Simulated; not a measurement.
# BGeH4Cl (SMILES Cl[BH][GeH3]) at MP2/def2-SVP

Aim: the vertical ionisation energy of BGeH4Cl at MP2/def2-SVP, from 2 runs. 

The results are computed with an electronic-structure code.

59 further runs of the same task are left out: 59 set aside as unsound or not needed. Runs told in other sessions of the task aren't counted.

## Step 1: The system as given

BGeH4Cl has 7 atoms, charge 0, and is taken as a singlet. As SMILES, `Cl[BH][GeH3]`. The shape is that of a PBE0-D4/def2-TZVP optimisation.

Bond lengths: Cl1–B2 1.738 Å, B2–Ge3 2.066 Å, B2–H4 1.193 Å, Ge3–H5 1.539 Å, Ge3–H6 1.539 Å, Ge3–H7 1.537 Å. Angles: Cl1–B2–Ge3 119.4°, Cl1–B2–H4 116.1°, Ge3–B2–H4 124.5°, B2–Ge3–H5 109.7°, B2–Ge3–H6 109.9°, B2–Ge3–H7 112.6°, H5–Ge3–H6 107.5°, H5–Ge3–H7 108.4°, H6–Ge3–H7 108.5°.

## Step 2: The energy at MP2/def2-SVP

Contents of run.yaml:

```yaml
crystal:
  periodic: [false, false, false]
  atoms:
    - {symbol: Cl, position_ang: [-1.976000, -1.523900, 0.066800]}
    - {symbol: B, position_ang: [-0.280900, -1.157900, 0.180500]}
    - {symbol: Ge, position_ang: [0.359600, 0.783200, -0.117500]}
    - {symbol: H, position_ang: [0.439400, -2.075400, 0.430000]}
    - {symbol: H, position_ang: [-0.028000, 1.247000, -1.533300]}
    - {symbol: H, position_ang: [-0.333800, 1.724000, 0.884000]}
    - {symbol: H, position_ang: [1.881000, 0.935000, 0.043800]}
basis:
  gaussian:
    orbitals: def2-SVP
correlation:
  method: mp2
  frozen_orbitals: {B: 1, Cl: 5, Ge: 9, H: 0}
accuracy: high
```

Command:

```sh
$ dft run run.yaml --threads 1 --pin off --max-ram 2610MiB --events-out events.jsonl --progress --plain --runs-dir runs
```

The log of the run:

```text
Warning: RAYON_NUM_THREADS=1 ignored (pool sized by the plan → 1); use --threads N
Functional definition: HF
  name "HF"
  exchange = exact_x
  correlation = 0
1778 factors; integrals over basis functions are off by at most 4.7e-9 eV
mean field evaluation 1: about -69699.9213 eV, gradient 1.4e1 eV
mean field evaluation 2: about -69699.9594 eV, gradient 1.4e1 eV
mean field evaluation 4: about -69700.9778 eV, gradient 2.1e0 eV
mean field evaluation 8: about -69700.9951 eV, gradient 1.3e-1 eV
mean field -69700.99515868 eV, -2561.4643270502 hartree, gradient 4.2e-8 eV, S^2 0.000000; 0 other end points of the search recorded, 0 dependent functions left out
15 core orbitals not correlated: weight in the atoms' cores, before any rotation towards them, 1.000 or more for the frozen orbitals, at most 0.000 for the correlated occupied ones
reference -69700.99515868 eV, -2561.4643270502 hartree; 14, 14 occupied and 55, 55 virtual orbitals, 1778 factors
second order -12.34139673 eV of doubles, -0.00000000 eV of singles
Total energy: -69713.33655541 eV, -2561.9178650147 hartree
```

Run time: 2.6 s. Hardware: 1 thread of Arm Neoverse V2, shared host; peak memory 0.23 GiB.

## Step 3: The doublet cation, same level

Contents of job.yaml:

```yaml
crystal:
  periodic: [false, false, false]
  atoms:
    - symbol: Cl
      position_ang: [-1.976000, -1.523900, 0.066800]
    - symbol: B
      position_ang: [-0.280900, -1.157900, 0.180500]
    - symbol: Ge
      position_ang: [0.359600, 0.783200, -0.117500]
    - symbol: H
      position_ang: [0.439400, -2.075400, 0.430000]
    - symbol: H
      position_ang: [-0.028000, 1.247000, -1.533300]
    - symbol: H
      position_ang: [-0.333800, 1.724000, 0.884000]
    - symbol: H
      position_ang: [1.881000, 0.935000, 0.043800]
basis:
  gaussian: {orbitals: def2-SVP}
total_charge: 1
magnetization: {spin_polarized: true, initial_magnetization: 1}
correlation: {method: mp2, frozen_orbitals: {B: 1, Cl: 5, Ge: 9, H: 0}}
accuracy: high
```

Command:

```sh
$ dft run job.yaml --threads 1 --pin off --max-ram 2610MiB --events-out events.jsonl --progress --plain --runs-dir runs
```

The log of the run:

```text
Warning: RAYON_NUM_THREADS=1 ignored (pool sized by the plan → 1); use --threads N
[... 4 set-up lines as earlier in the session ...]
1779 factors; integrals over basis functions are off by at most 4.7e-9 eV
mean field evaluation 1: about -69689.5127 eV, gradient 1.3e1 eV
mean field evaluation 2: about -69689.5558 eV, gradient 1.3e1 eV
mean field evaluation 4: about -69691.0502 eV, gradient 2.1e0 eV
mean field evaluation 8: about -69691.1106 eV, gradient 3.5e-1 eV
mean field evaluation 16: about -69691.1174 eV, gradient 8.6e-7 eV
mean field -69691.11735221 eV, -2561.1013243577 hartree, gradient 2.0e-8 eV, S^2 0.764887; 2 other end points of the search recorded, 0 dependent functions left out
15 core orbitals not correlated: weight in the atoms' cores, before any rotation towards them, 1.000 or more for the frozen orbitals, at most 0.000 for the correlated occupied ones
reference -69691.11735221 eV, -2561.1013243577 hartree; 14, 13 occupied and 55, 56 virtual orbitals, 1779 factors
second order -12.08930980 eV of doubles, -0.00000000 eV of singles
Total energy: -69703.20666201 eV, -2561.5455982983 hartree
```

Wall time 4.5 s (1 thread of Arm Neoverse V2, shared host); peak memory 0.3 GiB.

## Step 4: Summary of results

At MP2/def2-SVP, 15 core orbitals frozen:

| quantity | value |
| --- | --- |
| singlet BGeH4Cl: total energy | -2561.91787 Eh |
| singlet BGeH4Cl: correlation energy (15 core orbitals frozen) | -453.5 mEh |
| doublet cation: total energy | -2561.54560 Eh |
| doublet cation: correlation energy (15 core orbitals frozen) | -444.3 mEh |
| doublet cation: ⟨S²⟩ of the reference determinant | 0.765 |
| vertical ionisation energy (to the doublet cation) | 10.130 eV |

Removing an electron at fixed nuclei costs 10.13 eV (234 kcal/mol).
